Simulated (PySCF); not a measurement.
# C2H6Cl2SSi: core binding energies at several levels of theory, part 2 of 4

PySCF 2.14.0. Atoms count from 0. Earlier steps stand in the parts before.

## Step 5: Core-electron binding energies: PBE0, X2C

What the job is given:

```
{"job": {"kind": "xps", "xc": "PBE0"}, "charge": 0, "multiplicity": 1}
C      2.444930    -0.128056     0.055485
S      0.877217    -0.838732    -0.549753
Si    -0.484552     0.114463     0.794767
C     -2.193786     0.040891    -0.035593
Cl    -2.625620    -1.655436    -0.366048
Cl    -3.376993     0.840296     1.034780
H      2.670547    -0.457742     1.079219
H      3.231626    -0.502650    -0.612800
H      2.434881     0.970102     0.009514
H     -0.600444    -0.551772     2.122583
H     -0.096600     1.546028     0.972390
H     -2.221350     0.569787    -0.997229
```

With the program's defaults for keys left out, this is: delta-SCF UKS PBE0, pcX-2 on the ionised atom, pcseg-1 elsewhere, spin-free X2C.

The program printed:

```text
ground state, core basis on atom 0 (C), 161 functions
  cycle   1  E = -1691.22411638  |g| = 3.77e-01
  cycle   2  E = -1691.18080350  |g| = 5.67e-01
  cycle   3  E = -1691.26596975  |g| = 5.65e-02
  cycle   4  E = -1691.26674731  |g| = 2.12e-02
  cycle   5  E = -1691.26687330  |g| = 5.56e-03
  cycle   6  E = -1691.26688470  |g| = 9.24e-04
  cycle   7  E = -1691.26688380  |g| = 2.59e-04
  E(ground) = -1691.26709636 Eh
hole in C 1s of atom 0
  cycle   1  E = -1680.00055363  |g| = 1.51e+00
  cycle   2  E = -1678.98275762  |g| = 1.92e+00
  cycle   3  E = -1680.47164631  |g| = 3.91e-01
  cycle   4  E = -1680.54731815  |g| = 1.74e-01
  cycle   5  E = -1680.56315820  |g| = 7.02e-02
  cycle   6  E = -1680.56548678  |g| = 2.08e-02
  cycle   7  E = -1680.56571337  |g| = 4.78e-03
  cycle   8  E = -1680.56573243  |g| = 2.11e-03
  cycle   9  E = -1680.56573847  |g| = 8.49e-04
  cycle  10  E = -1680.56573878  |g| = 3.71e-04
  E(ion) = -1680.56600246 Eh   <S^2> = 0.7663   hole on atom = 1.000   binding energy = 291.192 eV
ground state, core basis on atom 1 (S), 172 functions
  cycle   1  E = -1691.40313982  |g| = 2.77e-01
  cycle   2  E = -1691.40322085  |g| = 3.07e-02
  cycle   3  E = -1691.40321395  |g| = 2.35e-02
  cycle   4  E = -1691.40332013  |g| = 5.52e-03
  cycle   5  E = -1691.40332936  |g| = 1.06e-03
  cycle   6  E = -1691.40332920  |g| = 2.08e-04
  E(ground) = -1691.40373039 Eh
hole in S 1s of atom 1
  cycle   1  E = -1599.26546498  |g| = 5.13e+00
  cycle   2  E = -1599.34942129  |g| = 2.20e+00
  cycle   3  E = -1599.94511678  |g| = 9.59e-01
  cycle   4  E = -1600.44717034  |g| = 2.31e-01
  cycle   5  E = -1600.47434142  |g| = 7.99e-02
  cycle   6  E = -1600.47790407  |g| = 2.17e-02
  cycle   7  E = -1600.47811967  |g| = 7.58e-03
  cycle   8  E = -1600.47814647  |g| = 2.39e-03
  cycle   9  E = -1600.47814919  |g| = 6.65e-04
  cycle  10  E = -1600.47815074  |g| = 2.48e-04
  E(ion) = -1600.47852542 Eh   <S^2> = 0.7516   hole on atom = 1.000   binding energy = 2474.201 eV
hole in S 2p of atom 1
  cycle   1  E = -1684.75594739  |g| = 1.52e+00
  cycle   2  E = -1684.75365007  |g| = 1.17e+00
  cycle   3  E = -1685.16850077  |g| = 2.03e-01
  cycle   4  E = -1685.18971520  |g| = 8.70e-02
  cycle   5  E = -1685.19358971  |g| = 2.90e-02
  cycle   6  E = -1685.19403036  |g| = 4.51e-03
  cycle   7  E = -1685.19403966  |g| = 1.58e-03
  cycle   8  E = -1685.19404051  |g| = 4.98e-04
  E(ion) = -1685.19442056 Eh   <S^2> = 0.7521   hole on atom = 1.001   binding energy = 168.964 eV
  2p3/2 = 168.665 eV   2p1/2 = 169.891 eV
ground state, core basis on atom 2 (Si), 172 functions
  cycle   1  E = -1691.33412733  |g| = 2.08e-01
  cycle   2  E = -1691.33414529  |g| = 3.09e-02
  cycle   3  E = -1691.33408515  |g| = 2.98e-02
  cycle   4  E = -1691.33430123  |g| = 6.84e-03
  cycle   5  E = -1691.33431094  |g| = 1.22e-03
  cycle   6  E = -1691.33431045  |g| = 8.07e-05
  E(ground) = -1691.33461739 Eh
hole in Si 1s of atom 2
  cycle   1  E = -1622.44063431  |g| = 4.39e+00
  cycle   2  E = -1622.55318198  |g| = 2.06e+00
  cycle   3  E = -1623.10642451  |g| = 8.13e-01
  cycle   4  E = -1623.47187866  |g| = 3.07e-01
  cycle   5  E = -1623.52511908  |g| = 1.09e-01
  cycle   6  E = -1623.53074770  |g| = 3.24e-02
  cycle   7  E = -1623.53127356  |g| = 7.86e-03
  cycle   8  E = -1623.53131312  |g| = 1.83e-03
  cycle   9  E = -1623.53131515  |g| = 3.51e-04
  E(ion) = -1623.53160977 Eh   <S^2> = 0.7521   hole on atom = 1.000   binding energy = 1845.014 eV
hole in Si 2p of atom 2
  cycle   1  E = -1687.05356129  |g| = 1.23e+00
  cycle   2  E = -1686.88895809  |g| = 1.12e+00
  cycle   3  E = -1687.33064727  |g| = 3.08e-01
  cycle   4  E = -1687.38859781  |g| = 9.21e-02
  cycle   5  E = -1687.39238831  |g| = 4.72e-02
  cycle   6  E = -1687.39353952  |g| = 8.16e-03
  cycle   7  E = -1687.39357918  |g| = 1.81e-03
  cycle   8  E = -1687.39358194  |g| = 6.19e-04
  cycle   9  E = -1687.39358151  |g| = 2.33e-04
  E(ion) = -1687.39388828 Eh   <S^2> = 0.7528   hole on atom = 1.002   binding energy = 107.233 eV
  2p3/2 = 107.056 eV   2p1/2 = 107.674 eV
ground state, core basis on atom 3 (C), 161 functions
  cycle   1  E = -1691.27200315  |g| = 6.28e-02
  cycle   2  E = -1691.27175624  |g| = 4.16e-02
  cycle   3  E = -1691.27198008  |g| = 3.01e-02
  cycle   4  E = -1691.27221175  |g| = 2.07e-03
  cycle   5  E = -1691.27221081  |g| = 3.51e-04
  E(ground) = -1691.27223991 Eh
hole in C 1s of atom 3
  cycle   1  E = -1679.92715722  |g| = 1.52e+00
  cycle   2  E = -1675.92879847  |g| = 2.76e+00
  cycle   3  E = -1680.20103955  |g| = 6.61e-01
  cycle   4  E = -1680.47472422  |g| = 2.63e-01
  cycle   5  E = -1680.50608858  |g| = 1.11e-01
  cycle   6  E = -1680.51270577  |g| = 1.90e-02
  cycle   7  E = -1680.51295594  |g| = 6.13e-03
  cycle   8  E = -1680.51299576  |g| = 3.67e-03
  cycle   9  E = -1680.51301074  |g| = 1.64e-03
  cycle  10  E = -1680.51301501  |g| = 6.53e-04
  cycle  11  E = -1680.51301591  |g| = 2.64e-04
  E(ion) = -1680.51299703 Eh   <S^2> = 0.7732   hole on atom = 1.000   binding energy = 292.774 eV
ground state, core basis on atom 4 (Cl), 172 functions
  cycle   1  E = -1691.45353516  |g| = 3.26e-01
  cycle   2  E = -1691.45352757  |g| = 4.69e-02
  cycle   3  E = -1691.45324843  |g| = 5.13e-02
  cycle   4  E = -1691.45382663  |g| = 1.02e-02
  cycle   5  E = -1691.45384909  |g| = 1.61e-03
  cycle   6  E = -1691.45384952  |g| = 2.60e-04
  E(ground) = -1691.45403914 Eh
hole in Cl 1s of atom 4
  cycle   1  E = -1586.34999396  |g| = 5.51e+00
  cycle   2  E = -1585.72331177  |g| = 2.32e+00
  cycle   3  E = -1582.15044816  |g| = 2.53e+00
  cycle   4  E = -1587.54162967  |g| = 3.42e-01
  cycle   5  E = -1587.55294883  |g| = 3.18e-01
  cycle   6  E = -1587.60314227  |g| = 4.31e-02
  cycle   7  E = -1587.60406361  |g| = 2.06e-02
  cycle   8  E = -1587.60430059  |g| = 7.75e-03
  cycle   9  E = -1587.60433247  |g| = 1.77e-03
  cycle  10  E = -1587.60433436  |g| = 3.95e-04
  E(ion) = -1587.60453219 Eh   <S^2> = 0.7514   hole on atom = 1.000   binding energy = 2825.889 eV
hole in Cl 2p of atom 4
  cycle   1  E = -1683.40007123  |g| = 1.66e+00
  cycle   2  E = -1682.27130101  |g| = 1.58e+00
  cycle   3  E = -1683.40315436  |g| = 8.41e-01
  cycle   4  E = -1683.83366059  |g| = 2.17e-01
  cycle   5  E = -1683.85943086  |g| = 1.35e-01
  cycle   6  E = -1683.86815660  |g| = 3.19e-02
  cycle   7  E = -1683.86876038  |g| = 1.02e-02
  cycle   8  E = -1683.86882827  |g| = 2.50e-03
  cycle   9  E = -1683.86883206  |g| = 4.65e-04
  E(ion) = -1683.86901608 Eh   <S^2> = 0.7539   hole on atom = 1.001   binding energy = 206.399 eV
  2p3/2 = 205.684 eV   2p1/2 = 207.338 eV
```

Wall time 90 s (1 thread of Arm Neoverse V1, shared host); peak memory 0.86 GiB.

Binding energies by hole, beside the orbital energy of the ground state; the difference holds orbital relaxation and, for a density functional, its self-interaction error:

```tsv
hole	stands for	environment	ΔSCF (eV; 2p as the shell's mean)	−ε (eV)	⟨S²⟩
C1s on C0	C0	methyl carbon bonded to S	291.19	279.6	0.766
S1s on S1	S1	sulfur bonded to C, Si	2474.20	2429.9	0.752
S2p on S1	S1	sulfur bonded to C, Si	169.07	161.6	0.752
Si1s on Si2	Si2	silicon bonded to C, S, 2 H	1845.01	1807.7	0.752
Si2p on Si2	Si2	silicon bonded to C, S, 2 H	107.26	100.5	0.753
C1s on C3	C3	sp3 CH bonded to 2 Cl and Si	292.77	281.7	0.773
Cl1s on Cl4	Cl4, Cl5	chlorine bonded to C	2825.89	2777.5	0.751
Cl2p on Cl4	Cl4, Cl5	chlorine bonded to C	206.24	197.9	0.754
```

Each hole run stands for the others of its class of like atoms.

With the spin-orbit splitting: S1 2p3/2 168.67, 2p1/2 169.89 eV; Si2 2p3/2 107.06, 2p1/2 107.67 eV; Cl4 2p3/2 205.68, 2p1/2 207.34 eV. The table gives each 2p level as the mean over the whole 2p shell (two parts 2p3/2, one part 2p1/2), which differs a little from the single hole in the log.

## Step 6: Core-electron binding energies: PBE, X2C

Same as in step 5 but for these lines:

```diff
@@ -1,2 +1,2 @@
-{"job": {"kind": "xps", "xc": "PBE0"}, "charge": 0, "multiplicity": 1}
+{"job": {"kind": "xps", "xc": "PBE"}, "charge": 0, "multiplicity": 1}
 C      2.444930    -0.128056     0.055485
```

Method: delta-SCF UKS PBE, pcX-2 on the ionised atom, pcseg-1 elsewhere, spin-free X2C.

The program printed:

```text
ground state, core basis on atom 0 (C), 161 functions
  cycle   1  E = -1691.09201165  |g| = 3.73e-01
  cycle   2  E = -1691.02583113  |g| = 6.14e-01
  cycle   3  E = -1691.12947476  |g| = 1.20e-01
  cycle   4  E = -1691.13328239  |g| = 3.86e-02
  cycle   5  E = -1691.13363010  |g| = 1.36e-02
  cycle   6  E = -1691.13368471  |g| = 2.37e-03
  cycle   7  E = -1691.13368900  |g| = 6.83e-04
  cycle   8  E = -1691.13368907  |g| = 2.19e-04
  E(ground) = -1691.13393111 Eh
hole in C 1s of atom 0
  cycle   1  E = -1679.88184738  |g| = 1.52e+00
  cycle   2  E = -1669.81577683  |g| = 3.72e+00
  cycle   3  E = -1677.90964104  |g| = 1.45e+00
  cycle   4  E = -1677.31686242  |g| = 1.84e+00
  cycle   5  E = -1680.33635050  |g| = 4.15e-01
  cycle   6  E = -1680.33048429  |g| = 4.21e-01
  cycle   7  E = -1680.44361754  |g| = 9.16e-02
  cycle   8  E = -1680.44599624  |g| = 6.18e-02
  cycle   9  E = -1680.44829752  |g| = 1.68e-02
  cycle  10  E = -1680.44847666  |g| = 5.21e-03
  cycle  11  E = -1680.44849381  |g| = 1.85e-03
  cycle  12  E = -1680.44849555  |g| = 3.28e-04
  E(ion) = -1680.44881188 Eh   <S^2> = 0.7631   hole on atom = 1.000   binding energy = 290.757 eV
ground state, core basis on atom 1 (S), 172 functions
  cycle   1  E = -1691.27068987  |g| = 3.54e-01
  cycle   2  E = -1691.27073197  |g| = 4.65e-02
  cycle   3  E = -1691.27057950  |g| = 4.27e-02
  cycle   4  E = -1691.27093193  |g| = 1.15e-02
  cycle   5  E = -1691.27097375  |g| = 3.35e-03
  cycle   6  E = -1691.27097670  |g| = 5.20e-04
  cycle   7  E = -1691.27097541  |g| = 2.23e-04
  E(ground) = -1691.27144283 Eh
hole in S 1s of atom 1
  cycle   1  E = -1599.17472124  |g| = 5.17e+00
  cycle   2  E = -1595.60845147  |g| = 3.30e+00
  cycle   3  E = -1568.18205087  |g| = 4.88e+00
  cycle   4  E = -1599.85390100  |g| = 9.35e-01
  cycle   5  E = -1599.87157559  |g| = 9.90e-01
  cycle   6  E = -1600.37500966  |g| = 1.96e-01
  cycle   7  E = -1600.38593495  |g| = 1.36e-01
  cycle   8  E = -1600.39591878  |g| = 2.48e-02
  cycle   9  E = -1600.39623870  |g| = 7.62e-03
  cycle  10  E = -1600.39626650  |g| = 2.45e-03
  cycle  11  E = -1600.39627074  |g| = 7.23e-04
  cycle  12  E = -1600.39626804  |g| = 1.81e-04
  E(ion) = -1600.39671886 Eh   <S^2> = 0.7512   hole on atom = 1.000   binding energy = 2472.827 eV
hole in S 2p of atom 1
  cycle   1  E = -1684.63674040  |g| = 1.53e+00
  cycle   2  E = -1681.41253074  |g| = 2.41e+00
  cycle   3  E = -1682.78672328  |g| = 1.57e+00
  cycle   4  E = -1684.99131502  |g| = 4.07e-01
  cycle   5  E = -1684.94496693  |g| = 5.08e-01
  cycle   6  E = -1685.07751797  |g| = 2.38e-02
  cycle   7  E = -1685.07778560  |g| = 1.21e-02
  cycle   8  E = -1685.07786461  |g| = 5.82e-03
  cycle   9  E = -1685.07788111  |g| = 1.14e-03
  cycle  10  E = -1685.07788190  |g| = 3.75e-04
  E(ion) = -1685.07833400 Eh   <S^2> = 0.7513   hole on atom = 1.001   binding energy = 168.523 eV
  2p3/2 = 168.247 eV   2p1/2 = 169.489 eV
ground state, core basis on atom 2 (Si), 172 functions
  cycle   1  E = -1691.20151300  |g| = 2.67e-01
  cycle   2  E = -1691.20137976  |g| = 4.91e-02
  cycle   3  E = -1691.20074924  |g| = 6.22e-02
  cycle   4  E = -1691.20168466  |g| = 1.81e-02
  cycle   5  E = -1691.20176467  |g| = 3.83e-03
  cycle   6  E = -1691.20176830  |g| = 4.28e-04
  E(ground) = -1691.20213422 Eh
hole in Si 1s of atom 2
  cycle   1  E = -1622.34426927  |g| = 4.42e+00
  cycle   2  E = -1621.20154150  |g| = 2.78e+00
  cycle   3  E = -1622.00158971  |g| = 1.40e+00
  cycle   4  E = -1623.20116930  |g| = 6.42e-01
  cycle   5  E = -1623.36213720  |g| = 3.89e-01
  cycle   6  E = -1623.43913758  |g| = 1.01e-01
  cycle   7  E = -1623.44335793  |g| = 3.97e-02
  cycle   8  E = -1623.44446218  |g| = 1.23e-02
  cycle   9  E = -1623.44455382  |g| = 2.43e-03
  cycle  10  E = -1623.44455680  |g| = 1.09e-03
  cycle  11  E = -1623.44455852  |g| = 2.01e-04
  E(ion) = -1623.44491272 Eh   <S^2> = 0.7516   hole on atom = 1.000   binding energy = 1843.768 eV
hole in Si 2p of atom 2
  cycle   1  E = -1686.93325843  |g| = 1.24e+00
  cycle   2  E = -1686.02556288  |g| = 1.68e+00
  cycle   3  E = -1687.08590887  |g| = 5.23e-01
  cycle   4  E = -1687.24732566  |g| = 2.23e-01
  cycle   5  E = -1687.26736226  |g| = 1.29e-01
  cycle   6  E = -1687.27629303  |g| = 2.67e-02
  cycle   7  E = -1687.27668140  |g| = 8.57e-03
  cycle   8  E = -1687.27673050  |g| = 2.38e-03
  cycle   9  E = -1687.27673264  |g| = 9.66e-04
  cycle  10  E = -1687.27673330  |g| = 1.79e-04
  E(ion) = -1687.27710589 Eh   <S^2> = 0.7518   hole on atom = 1.002   binding energy = 106.805 eV
  2p3/2 = 106.632 eV   2p1/2 = 107.257 eV
ground state, core basis on atom 3 (C), 161 functions
  cycle   1  E = -1691.13732370  |g| = 7.82e-02
  cycle   2  E = -1691.13633776  |g| = 6.95e-02
  cycle   3  E = -1691.13684820  |g| = 5.53e-02
  cycle   4  E = -1691.13762402  |g| = 6.26e-03
  cycle   5  E = -1691.13763628  |g| = 1.23e-03
  cycle   6  E = -1691.13763625  |g| = 2.78e-04
  E(ground) = -1691.13763552 Eh
hole in C 1s of atom 3
  cycle   1  E = -1679.81142107  |g| = 1.53e+00
  cycle   2  E = -1673.26893745  |g| = 3.26e+00
  cycle   3  E = -1676.80760170  |g| = 1.91e+00
  cycle   4  E = -1680.15026483  |g| = 5.76e-01
  cycle   5  E = -1680.26432821  |g| = 4.36e-01
  cycle   6  E = -1680.38165560  |g| = 1.53e-01
  cycle   7  E = -1680.39431806  |g| = 7.59e-02
  cycle   8  E = -1680.39767443  |g| = 2.37e-02
  cycle   9  E = -1680.39799139  |g| = 1.34e-02
  cycle  10  E = -1680.39809197  |g| = 3.85e-03
  cycle  11  E = -1680.39810050  |g| = 6.93e-04
  cycle  12  E = -1680.39810123  |g| = 1.89e-04
  E(ion) = -1680.39805857 Eh   <S^2> = 0.7681   hole on atom = 1.000   binding energy = 292.239 eV
ground state, core basis on atom 4 (Cl), 172 functions
  cycle   1  E = -1691.32183838  |g| = 4.15e-01
  cycle   2  E = -1691.32158320  |g| = 6.87e-02
  cycle   3  E = -1691.32006918  |g| = 9.69e-02
  cycle   4  E = -1691.32211976  |g| = 2.38e-02
  cycle   5  E = -1691.32226058  |g| = 5.04e-03
  cycle   6  E = -1691.32226453  |g| = 1.16e-03
  cycle   7  E = -1691.32226436  |g| = 1.67e-04
  E(ground) = -1691.32249005 Eh
hole in Cl 1s of atom 4
  cycle   1  E = -1586.26432702  |g| = 5.56e+00
  cycle   2  E = -1585.21373160  |g| = 2.70e+00
  cycle   3  E = -1576.17665601  |g| = 3.25e+00
  cycle   4  E = -1587.42550839  |g| = 4.24e-01
  cycle   5  E = -1587.32679242  |g| = 6.22e-01
  cycle   6  E = -1587.52594225  |g| = 7.08e-02
  cycle   7  E = -1587.52788362  |g| = 4.14e-02
  cycle   8  E = -1587.52884733  |g| = 1.31e-02
  cycle   9  E = -1587.52894576  |g| = 3.98e-03
  cycle  10  E = -1587.52895410  |g| = 9.26e-04
  cycle  11  E = -1587.52895565  |g| = 2.78e-04
  E(ion) = -1587.52920092 Eh   <S^2> = 0.7511   hole on atom = 1.000   binding energy = 2824.359 eV
hole in Cl 2p of atom 4
  cycle   1  E = -1683.28121481  |g| = 1.67e+00
  cycle   2  E = -1681.82414437  |g| = 1.85e+00
  cycle   3  E = -1683.10140200  |g| = 9.90e-01
  cycle   4  E = -1683.71474373  |g| = 2.48e-01
  cycle   5  E = -1683.73558046  |g| = 1.91e-01
  cycle   6  E = -1683.75160481  |g| = 6.45e-02
  cycle   7  E = -1683.75404680  |g| = 2.06e-02
  cycle   8  E = -1683.75436813  |g| = 4.60e-03
  cycle   9  E = -1683.75437999  |g| = 7.11e-04
  cycle  10  E = -1683.75438120  |g| = 2.56e-04
  E(ion) = -1683.75460920 Eh   <S^2> = 0.7524   hole on atom = 1.001   binding energy = 205.933 eV
  2p3/2 = 205.172 eV   2p1/2 = 206.846 eV
```

It took 37 s on 1 thread of Arm Neoverse V1, shared host; peak memory 0.6 GiB.

Binding energies by hole, beside the orbital energy of the ground state; the difference holds orbital relaxation and, for a density functional, its self-interaction error:

```tsv
hole	stands for	environment	ΔSCF (eV; 2p as the shell's mean)	−ε (eV)	⟨S²⟩
C1s on C0	C0	methyl carbon bonded to S	290.76	270.3	0.763
S1s on S1	S1	sulfur bonded to C, Si	2472.83	2403.0	0.751
S2p on S1	S1	sulfur bonded to C, Si	168.66	154.8	0.751
Si1s on Si2	Si2	silicon bonded to C, S, 2 H	1843.77	1784.4	0.752
Si2p on Si2	Si2	silicon bonded to C, S, 2 H	106.84	94.9	0.752
C1s on C3	C3	sp3 CH bonded to 2 Cl and Si	292.24	272.3	0.768
Cl1s on Cl4	Cl4, Cl5	chlorine bonded to C	2824.36	2748.8	0.751
Cl2p on Cl4	Cl4, Cl5	chlorine bonded to C	205.73	190.6	0.752
```

Each hole run stands for the others of its class of like atoms.

With the spin-orbit splitting: S1 2p3/2 168.25, 2p1/2 169.49 eV; Si2 2p3/2 106.63, 2p1/2 107.26 eV; Cl4 2p3/2 205.17, 2p1/2 206.85 eV. The table gives each 2p level as the mean over the whole 2p shell (two parts 2p3/2, one part 2p1/2), which differs a little from the single hole in the log.

[end of part 2 of 4]
